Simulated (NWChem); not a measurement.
C₂H₆F₂Si; SMILES F[Si](C)(F)C

```xyz
11

C     -1.5692     0.0000     0.9627
Si     0.0000     0.0000    -0.0174
C      1.5692     0.0000     0.9627
F      0.0000     1.2919    -0.9997
F      0.0000    -1.2919    -0.9997
H     -1.6326    -0.8914     1.6056
H     -2.4422     0.0000     0.2924
H     -1.6326     0.8914     1.6056
H      2.4422     0.0000     0.2924
H      1.6326    -0.8914     1.6056
H      1.6326     0.8914     1.6056
```
Atoms are numbered in this order, from 1.

Results from NWChem. Pople sets run with spherical d functions. All runs use the structure optimised with PBE0/def2-SVP. Atomic charges in e: unrestrained fits to the electrostatic potential beside Mulliken populations; buried atoms are poorly determined by the fit.

For level B3LYP/def2-SVP:

| Property | Result |
|---|---|
| ESP C1 | -0.46 |
| Mulliken C1 | -0.27 |
| ESP Si2 | 1.05 |
| Mulliken Si2 | 0.88 |
| ESP C3 | -0.46 |
| Mulliken C3 | -0.27 |
| Mulliken F4 | -0.34 |
| Mulliken F5 | -0.34 |

Problem. What are these values for level Hartree-Fock/6-31G*?

Solution. 
* **ESP C1**: -0.57
* **Mulliken C1**: -0.83
* **ESP Si2**: 1.26
* **Mulliken Si2**: 1.55
* **ESP C3**: -0.57
* **Mulliken C3**: -0.83
* **Mulliken F4**: -0.54
* **Mulliken F5**: -0.54
